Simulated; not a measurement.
# CoAg5 (element-swapped structure): how the settings move a single-point run, part 2 of 2

Aim: see which settings change the result for CoAg5 (element-swapped structure), by how much, and at what cost.

Reference level DFT PBE, plane waves, PAW, scalar-relativistic, no spin polarisation. The steps go on from the part before.

## Step 5: Variant: dr2_threshold 1.0e-06, ecutwfc 250 eV

input.yaml

```yaml
crystal:
  lattice:
    - [2.659696, 4.606725, 0.0]
    - [-2.659696, 4.606725, 0.0]
    - [0.0, 0.0, 4.297238]
  atoms:
    - { symbol: Co, position: [0.0, 0.0, 0.0] }
    - { symbol: Ag, position: [0.3333, 0.3334, 0.0] }
    - { symbol: Ag, position: [0.6666, 0.6667, 0.0] }
    - { symbol: Ag, position: [0.5, 0.5, 0.5] }
    - { symbol: Ag, position: [0.5, 0.0, 0.5] }
    - { symbol: Ag, position: [0.0, 0.5, 0.5] }
  symmetry: { tolerance: 0.0003 }
kpoints:
  mp_grid: { grid: [4, 4, 4], shift: [0, 0, 0] }
magnetization:
  spin_polarized: false
scf:
  occupations: { method: fermi_dirac }
  convergence: { dr2_threshold: 1.0e-06 }
hamiltonian:
  pseudopotentials: { kind: paw }
  xc: pbe
basis:
  ecutwfc: "250 eV"
output:
  forces: true
  stress: true
  eigenvalues: true
```

The run is started by

```
> dft run input.yaml --threads 1 --pin off --max-ram 2560MiB --backend cpu --events-out ev --progress --plain --runs-dir out
```

Log:

```text
Warning: the atoms were moved onto the symmetric positions of the space group found under crystal.symmetry.tolerance 3.0e-4 (fractional; no operation is sought that the atoms, as they stand in a round, miss by more than twice it, and no atom is moved by as much as it), and the run uses the moved positions. Before a round's move an operation carried an atom to 4.43e-4 Å from where it should land, the largest such distance. Atom 1 (counting from 0) moved farthest, by 3.07e-4 Å; the longest move in fractions of the cell, of whichever atom, is 0.24 of the tolerance, in 1 round. To run the atoms as typed, lower crystal.symmetry.tolerance until the operations that they miss are no longer found, or set crystal.symmetry.detect: false (a key that needs symmetry detection or time reversal refuses this as the deck is read). The positions used, in the order of the run's atom list: position: [2.3130775723620434e-17, 6.511989298491061e-18, 0.0]; position: [0.3333333333333333, 0.3333333333333333, 0.0]; position: [0.6666666666666666, 0.6666666666666666, 0.0]; position: [0.5, 0.5, 0.5]; position: [0.5, 2.810116505810867e-17, 0.5]; position: [4.62479989200848e-18, 0.5, 0.5]; The lattice was moved too: crystal.lattice misses the space group found at crystal.symmetry.tolerance 3.0e-4 in a digit that the deck types, which is why this is a warning: making the lattice exact moves one of its numbers by a whole unit of that number's last typed decimal, or more. The operation that it misses by the most changes a squared length by the fraction 1.36e-6. The run uses the lattice that is a stretch of the typed one, with no rotation, onto the one that keeps every operation to a double's rounding (on a very oblique basis the stretch itself rounds by more); the deck's lattice vector that moved farthest moved by 2.08e-6 Å. To run the lattice as typed, set crystal.symmetry.tolerance under 1.35e-6, the least fraction by which an operation that the lattice misses changes a squared length (the same key also sets how far an atom may lie from its image, so lowering it can lose operations that the atoms keep only within it), or set crystal.symmetry.detect: false, as for the atoms. crystal.lattice made exact, in Å and degrees: [[2.659694959416493, 4.606726802344209, 0.0], [-2.659694959416493, 4.606726802344209, 0.0], [0.0, 0.0, 4.297238]]. Pasted over the deck's crystal.lattice, beside positions in fractional coordinates, it runs the same cell (given as lengths and angles, that cell in the form's own orientation, a rigid turn of the misfit's size from the one run here, for which a checkpoint.post_process_only pass over this run's state can be refused: where this run relaxes nothing, give such a pass this deck's own crystal.lattice, as typed; behind a relaxation, as crystal.lattice, the state's own cell, identity.cell in its checkpoint.json), and a matrix so pasted ends this notice, except on a very skew basis of the lattice, where the rounding of the pasted numbers themselves can read as a misfit: the cell is then moved again, and that move is told again. The lattice as run is in this notice's lattice.as_run_ang field (Run.prep()["deck_notices"] in Python, the deck_notice line of an events file, deck_notices of dft run --dry-run=json, or deck_notices in record.json in the deck's checkpoint.write directory).
Warning: basis.ecutwfc = 250 eV is below the records' recommended 420 eV, and the density's cutoff is lower with it unless basis.ecutrho_ratio is high enough to keep the records' density cutoff: compare with a run at a higher cutoff
Warning: scf.convergence.dr2_threshold = 1e-6 eV is looser than this run's default, which is 1e-7 eV or tighter. The error in the forces grows as the threshold's square root, so leave the key out unless less accurate forces are enough
Warning: output.stress: scf.convergence.dr2_threshold = 1e-6 eV is looser than the 6e-10 eV advised for a printed stress (1e-10 eV for each atom of the cell: 6). What an SCF threshold leaves in a stress goes as its square root, and in the free energy as the threshold itself, and one threshold admits the most on a small cell: of the crystals measured, under no hybrid functional and no lock of the moments, on runs that ended without the residual-converged pass, on stresses that held no estimate of that error, the worst erred by over 100 MPa in a component at 1e-7 eV an atom and by under 5 at 1e-10. Set scf.convergence.dr2_threshold to 6e-10 eV or tighter. The threshold is an SCF's pass mark: one that does not reach it within its budget of iterations ends unconverged, or closes short of it on a stop that the run arms, and scf.convergence.dr2_threshold's page says what that costs each kind of run
Warning: RAYON_NUM_THREADS=1 ignored (pool sized by the plan → 1); use --threads N
Engine: dft, aarch64-unknown-linux-gnu
Pseudopotentials: kind: paw
Pseudopotential: Co, paw, valence charge 17, recommended cutoff 420 eV (normal), Co.paw
Pseudopotential: Ag, paw, valence charge 19, recommended cutoff 420 eV (normal), Ag.paw
Functional definition: PBE
  parameter kappa = 0.804
  parameter beta = 0.06672455060314922
  exchange = pbe_x(kappa = kappa, mu = beta*pi^2/3)
  correlation = pbe_c(beta = beta)
Crystal: 6 atoms, lattice volume = 105.304 Å³
Basis set: ecut = 250 eV, 911 PW (Γ), exchange–correlation on 60×60×48 points (8 copies of the dense FFT grid, shifted against one another)
Bands: 68, of which v1, the nominal top of the filled ones, is band 56 counted from 1 (55 counted from 0)
Symmetry: 24 space group operations
Space group: P6/mmm (ITA 191), of the structure as read, at distance tolerance 1.4e-3 Å
k-points: 12 of 64
Non-local potential: Co, projectors of the file, l = 0: 3, l = 1: 2, l = 2: 3, l = 3: 1
Non-local potential: Ag, projectors of the file, l = 0: 3, l = 1: 2, l = 2: 2, l = 3: 1
PAW form: soft (Blöchl's): semilocal exchange-correlation on the pseudo side does not see the compensation charge
PAW one-centre angular grid: Co, 590 points (default); XC on 64 Gauss nodes
PAW one-centre angular grid: Ag, 590 points (default); XC on 64 Gauss nodes
Initial density: superposition of atomic densities (neutral atoms: chi_scale 0, normalization atom), corrected by the library's trained network
Initial wavefunctions: pseudopotential atomic-orbital guess
Functional: x = pbe(κ = 0.804, μ = 0.2195149727645171), c = pbe(β = 0.06672455060314922)
SCF iter   1: F=—  HF=-43064.341454 eV  |F-HF|=—  |Δ(HF+E_count)|=         —  Δρ=4.85e-2  dr2=9.36e-1  ethr=1.77e-3  ⟨swp⟩=4.8  Hψ=2433  notcnv=0  defer=8
preconditioner: auto → LDOS  [metal: Δε(μ)=0.061 eV  Ē_g=9.750 eV  σ=0.100 eV  W_gap=0.15  n_scr=32 (ndim 8)  ℏωp=28.9 eV  f_vac=0.021  D(μ)=8.04/eV (n_scr^D=82)  β→1.0]
SCF iter   2: F=—  HF=-43066.700770 eV  |F-HF|=—  |Δ(HF+E_count)|=    2.36e0  Δρ=2.15e-1  dr2=3.83e1  ethr=8.36e-4  ⟨swp⟩=3.0  Hψ=1852  notcnv=0  defer=37  recentre
SCF iter   3: F=—  HF=-43064.100124 eV  |F-HF|=—  |Δ(HF+E_count)|=    2.60e0  Δρ=7.00e-2  dr2=5.15e0  ethr=8.36e-4  ⟨swp⟩=2.0  Hψ=1716  notcnv=0  defer=48
SCF iter   4: F=—  HF=-43064.078414 eV  |F-HF|=—  |Δ(HF+E_count)|=   2.17e-2  Δρ=5.37e-2  dr2=3.67e0  ethr=8.36e-4  ⟨swp⟩=2.1  Hψ=1044  notcnv=0  defer=41
SCF iter   5: F=—  HF=-43063.907888 eV  |F-HF|=—  |Δ(HF+E_count)|=   1.71e-1  Δρ=1.82e-2  dr2=4.16e-1  ethr=8.36e-4  ⟨swp⟩=2.0  Hψ=1033  notcnv=0  defer=37
SCF iter   6: F=—  HF=-43063.875191 eV  |F-HF|=—  |Δ(HF+E_count)|=   3.27e-2  Δρ=1.01e-2  dr2=1.11e-1  ethr=3.71e-4  ⟨swp⟩=1.1  Hψ=780  notcnv=0  defer=37
SCF iter   7: F=—  HF=-43063.867882 eV  |F-HF|=—  |Δ(HF+E_count)|=   7.31e-3  Δρ=4.60e-3  dr2=2.40e-2  ethr=9.88e-5  ⟨swp⟩=1.0  Hψ=948  notcnv=0  defer=37
SCF iter   8: F=—  HF=-43063.867122 eV  |F-HF|=—  |Δ(HF+E_count)|=   7.60e-4  Δρ=4.58e-4  dr2=2.29e-4  ethr=2.15e-5  ⟨swp⟩=1.0  Hψ=779  notcnv=0  defer=37
SCF iter   9: F=—  HF=-43063.867131 eV  |F-HF|=—  |Δ(HF+E_count)|=   8.86e-6  Δρ=8.40e-5  dr2=4.28e-6  ethr=2.05e-7  ⟨swp⟩=1.2  Hψ=789  notcnv=0  defer=37
SCF iter  10: F=—  HF=-43063.867131 eV  |F-HF|=—  |Δ(HF+E_count)|=   1.28e-7  Δρ=4.93e-5  dr2=1.75e-6  ethr=8.93e-10  ⟨swp⟩=8.5  Hψ=3515  notcnv=0
SCF iter  11: F=-43063.867131 eV  HF=-43063.867131 eV  |F-HF|=5.26e-8  |Δ(HF+E_count)|=   1.09e-7  Δρ=1.41e-5  dr2=1.03e-7  ethr=8.93e-10  ⟨swp⟩=3.1  Hψ=2086  notcnv=0
SCF 1 converged in 11 iterations: F = -43063.867131 eV  dr2 = 1.03e-7
SCF converged after 11 iterations
Free energy (F): -43063.867131 eV
Harris-Foulkes:  -43063.867131 eV  (|F-HF|=5.26e-8)
Internal energy: -43063.608297 eV  (E = F + TS)
E sigma→0 (E₀):  -43063.737714 eV
Entropy (-TS):   -0.258834 eV (-43.139 meV/atom)
Fermi energy:    15.615488 eV
--- Per-component energies (eV) ---
  E_band       = -1652.725240
  E_kinetic    = 3147.203693
  E_local      = -15892.531705  (includes V_loc(G=0)·N_el)
  E_nonlocal   = 864.541490
  E_hartree    = 7122.399775
  E_xc         = -1090.814708
  E_vxc        = -1389.313492  (∫ρ·V_xc dr)
  E_paw        = -21057.893588  (= ΣΔE_a)
  E_vpaw       = -2627.405918  (= ΣTr[D̂ρ^β])
  E_aug_tail   = -0.000990  (compensation charges beyond the density's cutoff)
  E_ewald      = -16156.512264
  E_smearing   = -0.258834  (= −TS)
  E_closure    = -0.000000  (closes the sum)
  Σ components = -43063.867131   (vs F -43063.867131, Δ=0.00e0)
--- Forces (eV/Å), atoms counted from 1 ---
  atom   1  Co     0.00000000     0.00000000     0.00000000
  atom   2  Ag     0.00000000     0.00000000    -0.00000000
  atom   3  Ag    -0.00000000    -0.00000000     0.00000000
  atom   4  Ag     0.00000000     0.00000000     0.00000000
  atom   5  Ag     0.00000000     0.00000000     0.00000000
  atom   6  Ag     0.00000000     0.00000000     0.00000000
  max |Σ_I F_I| component: 4.05e-18 eV/Å
--- Stress (GPa, compression-positive) ---
        9.555916       0.000000      -0.000000
        0.000000       9.555916       0.000000
       -0.000000       0.000000      24.640263
  P = ⅓ Tr σ = 14.5840 GPa (145.840 kbar)
--- Band table (eV; the first three rows and the last of 12) ---
  k-point 0: bands = ["-78.3610", "-77.0906", "-77.0516", "-77.0516", "-77.0254", "-77.0206", "-41.9607", "-41.9607", "-41.9592", "-40.6496", "-40.6283", "-40.4796", "-40.4796", "-40.4405", "-40.3893", "-40.3893", "-40.3377", "-40.3377", "-40.3177", "-40.3177", "-40.2772", "-40.2756", "-40.2756", "-40.2543", "7.2479", "8.6626", "9.3158", "9.3158", "9.3922", "9.3922", "9.4196", "10.0797", "10.0797", "10.0840", "10.4983", "10.6091", "10.6091", "10.9562", "10.9562", "11.3601", "11.3607", "11.3607", "11.7961", "11.9171", "11.9171", "12.2362", "12.2362", "13.0926", "13.0926", "13.1689", "15.1838", "15.1838", "15.3277", "15.4866", "15.4866", "16.2481", "16.6714", "17.3964", "17.3964", "18.8937", "18.8937", "19.1353", "21.6385", "24.4534", "25.0101", "25.0101", "25.7426", "26.2746"]
  k-point 1: bands = ["-78.4297", "-77.0854", "-77.0545", "-77.0545", "-77.0282", "-77.0257", "-41.9917", "-41.9865", "-41.9865", "-40.7068", "-40.5765", "-40.4807", "-40.4807", "-40.4622", "-40.4622", "-40.4196", "-40.3215", "-40.3186", "-40.3186", "-40.3090", "-40.3090", "-40.2913", "-40.2913", "-40.2683", "7.6540", "8.4858", "9.1408", "9.2753", "9.2753", "9.5672", "9.5672", "9.6736", "9.6736", "10.1765", "10.5655", "10.5655", "10.9386", "10.9386", "10.9838", "11.6690", "11.7394", "11.8514", "11.8514", "11.9345", "11.9345", "12.3863", "12.3863", "12.5385", "12.5385", "13.1316", "13.9931", "15.0451", "15.0451", "15.2327", "15.2327", "15.4691", "16.2793", "18.2888", "18.2888", "18.9153", "18.9153", "19.4954", "22.8385", "23.0001", "23.0001", "23.1660", "23.5383", "23.5383"]
  k-point 2: bands = ["-78.4393", "-77.0817", "-77.0538", "-77.0538", "-77.0316", "-77.0277", "-42.0031", "-42.0031", "-41.9761", "-40.7399", "-40.4810", "-40.4810", "-40.4721", "-40.4721", "-40.4689", "-40.4457", "-40.3745", "-40.3258", "-40.3258", "-40.3181", "-40.3181", "-40.2753", "-40.2753", "-40.2715", "8.0668", "8.1522", "8.9967", "8.9967", "9.8254", "9.8254", "9.8401", "9.8401", "10.0982", "10.2385", "10.8647", "10.8647", "10.9024", "10.9024", "11.0796", "11.0977", "11.0977", "11.2981", "11.7381", "11.9352", "11.9352", "12.2668", "12.2668", "12.5617", "13.1165", "13.1218", "13.1218", "14.8633", "14.8633", "15.0320", "15.0320", "15.5785", "16.3465", "18.9866", "18.9866", "19.8245", "19.8245", "19.8325", "20.8792", "20.8792", "21.6050", "21.6807", "22.1813", "22.1813"]
  k-point 11: bands = ["-78.4109", "-77.0716", "-77.0621", "-77.0537", "-77.0296", "-77.0285", "-41.9916", "-41.9877", "-41.9681", "-40.6530", "-40.5716", "-40.4845", "-40.4698", "-40.4522", "-40.4296", "-40.3974", "-40.3848", "-40.3523", "-40.3144", "-40.3131", "-40.3007", "-40.2950", "-40.2794", "-40.2793", "8.6578", "9.1542", "9.3351", "9.3364", "9.3872", "9.6192", "9.7737", "9.8643", "10.2236", "10.4564", "10.4728", "10.5732", "10.9844", "11.0165", "11.1159", "11.2551", "11.3513", "11.3549", "11.7129", "11.8021", "11.8427", "12.0228", "12.0860", "12.5863", "12.5886", "12.8927", "13.6490", "14.1350", "14.8575", "15.1838", "15.3888", "15.4709", "15.5935", "15.8109", "15.9751", "16.6165", "21.2543", "21.5850", "22.4430", "22.6951", "25.4620", "25.4892", "26.4720", "26.8493"]
```

Run time: 3.6 s. Hardware: 1 thread of Arm Neoverse V1, shared host; peak memory 0.32 GiB.

Changing the convergence setting and cutoff moves the energy by +1.77 eV/atom, and the pressure goes from 12.0 to 14.6 GPa. The lower cutoff gives the higher energy: the smaller basis describes the state less well. The log warns that the cutoff is under what these potentials recommend, so the shift is basis error. Cost: 11 SCF cycles against 9, 3.6 s against 6.2 s. These settings are too coarse to quote as the system's properties.

## Step 6: Changing settings: ecutwfc 44.1 Ry

input.yaml

```yaml
crystal:
  lattice:
    - [2.659696, 4.606725, 0.0]
    - [-2.659696, 4.606725, 0.0]
    - [0.0, 0.0, 4.297238]
  atoms:
    - { symbol: Co, position: [0.0, 0.0, 0.0] }
    - { symbol: Ag, position: [0.3333, 0.3334, 0.0] }
    - { symbol: Ag, position: [0.6666, 0.6667, 0.0] }
    - { symbol: Ag, position: [0.5, 0.5, 0.5] }
    - { symbol: Ag, position: [0.5, 0.0, 0.5] }
    - { symbol: Ag, position: [0.0, 0.5, 0.5] }
  symmetry: { tolerance: 0.0003 }
kpoints:
  mp_grid: { grid: [4, 4, 4], shift: [0, 0, 0] }
magnetization:
  spin_polarized: false
scf:
  occupations: { method: fermi_dirac }
hamiltonian:
  pseudopotentials: { kind: paw }
  xc: pbe
basis:
  ecutwfc: "44.1 Ry"
output:
  forces: true
  stress: true
  eigenvalues: true
  write_density: true
  write_potential: true
  elf: true
  volumetric_format: npy
```

The run is started by

```
> dft run input.yaml --threads 1 --pin off --max-ram 2560MiB --backend cpu --events-out ev --progress --plain --runs-dir out
```

Log (excerpt; [...] marks lines left out):

```text
Warning: the atoms were moved onto the symmetric positions of the space group found under crystal.symmetry.tolerance 3.0e-4 (fractional; no operation is sought that the atoms, as they stand in a round, miss by more than twice it, and no atom is moved by as much as it), and the run uses [...]
Warning: RAYON_NUM_THREADS=1 ignored (pool sized by the plan → 1); use --threads N
[...]
[... 4 set-up lines as earlier in the session ...]
[...]
Crystal: 6 atoms, lattice volume = 105.304 Å³
Basis set: ecut = 600.0110667240353 eV, 3533 PW (Γ), exchange–correlation on 90×90×72 points (8 copies of the dense FFT grid, shifted against one another)
Bands: 68, of which v1, the nominal top of the filled ones, is band 56 counted from 1 (55 counted from 0)
[... 2 set-up lines as earlier in the session ...]
k-points: 12 of 64
[...]
SCF iter   1: F=—  HF=-43074.497297 eV  |F-HF|=—  |Δ(HF+E_count)|=         —  Δρ=1.55e-2  dr2=2.45e-1  ethr=1.77e-3  ⟨swp⟩=5.2  Hψ=2538  notcnv=0  defer=20
[...]
SCF iter   8: F=-43074.490212 eV  HF=-43074.490212 eV  |F-HF|=4.29e-8  |Δ(HF+E_count)|=   6.31e-8  Δρ=1.20e-5  dr2=6.18e-8  ethr=8.93e-11  ⟨swp⟩=11.1  Hψ=5587  notcnv=0
[...]
SCF converged after 8 iterations
Free energy (F): -43074.490212 eV
[...]
E sigma→0 (E₀):  -43074.359288 eV
Entropy (-TS):   -0.261849 eV (-43.641 meV/atom)
Fermi energy:    15.630959 eV
[...]
--- Forces (eV/Å), atoms counted from 1 ---
  atom   1  Co     0.00000000    -0.00000000     0.00000000
  atom   2  Ag     0.00000000     0.00000000    -0.00000000
  atom   3  Ag     0.00000000    -0.00000000     0.00000000
  atom   4  Ag    -0.00000000    -0.00000000     0.00000000
  atom   5  Ag     0.00000000     0.00000000     0.00000000
  atom   6  Ag     0.00000000    -0.00000000     0.00000000
[...]
--- Stress (GPa, compression-positive) ---
        6.899454       0.000000      -0.000000
        0.000000       6.899454       0.000000
       -0.000000       0.000000      22.262456
  P = ⅓ Tr σ = 12.0205 GPa (120.205 kbar)
--- Band table (eV; the first three rows and the last of 12) ---
[...]
```

Run time: 11 s. Hardware: 1 thread of Arm Neoverse V1, shared host; peak memory 0.45 GiB.

Changing the cutoff moves the energy by -2.4 meV/atom. More plane waves (600.011 against 420 eV) lower the energy, so the reference carries about that much basis error.

## Step 7: Comparison

What follows sums up all 2 parts.

| run | ending | energy change | pressure (GPa) | gap (eV) | force (eV/Å) | cycles | time |
| --- | --- | --- | --- | --- | --- | --- | --- |
| reference | converged | 0 | 12.0 | 0.00 | 0.00 | 9 | 6.2 s |
| 1: mp_grid.grid [3, 3, 3], preconditioner kerker | converged | +1.5 meV/atom | 12.0 | 0.00 | 0.00 | 12 | 4.8 s |
| 2: ecutrho_ratio 12, accuracy high | converged | 0.0 meV/atom | 12.0 | 0.00 | 0.00 | 12 | 9.2 s |
| 3: dr2_threshold 1.0e-06, ecutwfc 250 eV | converged | +1.77 eV/atom | 14.6 | 0.00 | 0.00 | 11 | 3.6 s |
| 4: ecutwfc 44.1 Ry | converged | -2.4 meV/atom | 12.0 | 0.00 | 0.00 | 8 | 11 s |

Times don't compare one to one where runs were asked for different outputs or read a saved state (see the inputs); cycles may leave out searches for a lower state.

Residual by cycle in the longest SCF loop of each run; runs are numbered as in the table. The quantity is the density residual dr2, in eV.

```csv
cycle,reference,run 1,run 2,run 3,run 4
1,0.242,1.09,0.242,0.936,0.245
2,0.0157,15.9,0.0118,38.3,0.00664
3,0.0255,0.222,0.0261,5.15,0.0357
4,5.1e-5,0.00559,2.1e-5,3.67,0.00143
5,1.2e-4,0.00959,1.3e-4,0.416,1.6e-4
6,1.0e-5,2.0e-4,1.1e-5,0.111,2.3e-6
7,2.7e-7,7.2e-4,5.7e-7,0.024,7.2e-7
8,3.7e-7,1.4e-4,6.8e-8,2.3e-4,6.2e-8
9,6.8e-8,1.3e-4,4.4e-9,4.3e-6,-
10,-,3.6e-5,1.9e-9,1.7e-6,-
11,-,3.9e-6,1.5e-10,1.0e-7,-
12,-,9.0e-8,3.8e-12,-,-
```

**Reading.** Of the converged runs whose energies compare with the reference's, «dr2_threshold 1.0e-06, ecutwfc 250 eV» moves the energy most (+1.77 eV/atom) and «ecutrho_ratio 12, accuracy high» least (0.0 meV/atom). Run 3 ran under the cutoff that the potentials recommend, as the log warns, so basis error is mixed into its values. The structure is not at rest: the sound run finds 12 GPa, so these are no properties of the relaxed crystal. The reference leaves spin out although Co can carry a moment, so its state need not be the lowest.

The reference has limits of its own: its mesh is coarse for a cell with so small a gap or none; the structure is made up and not relaxed.
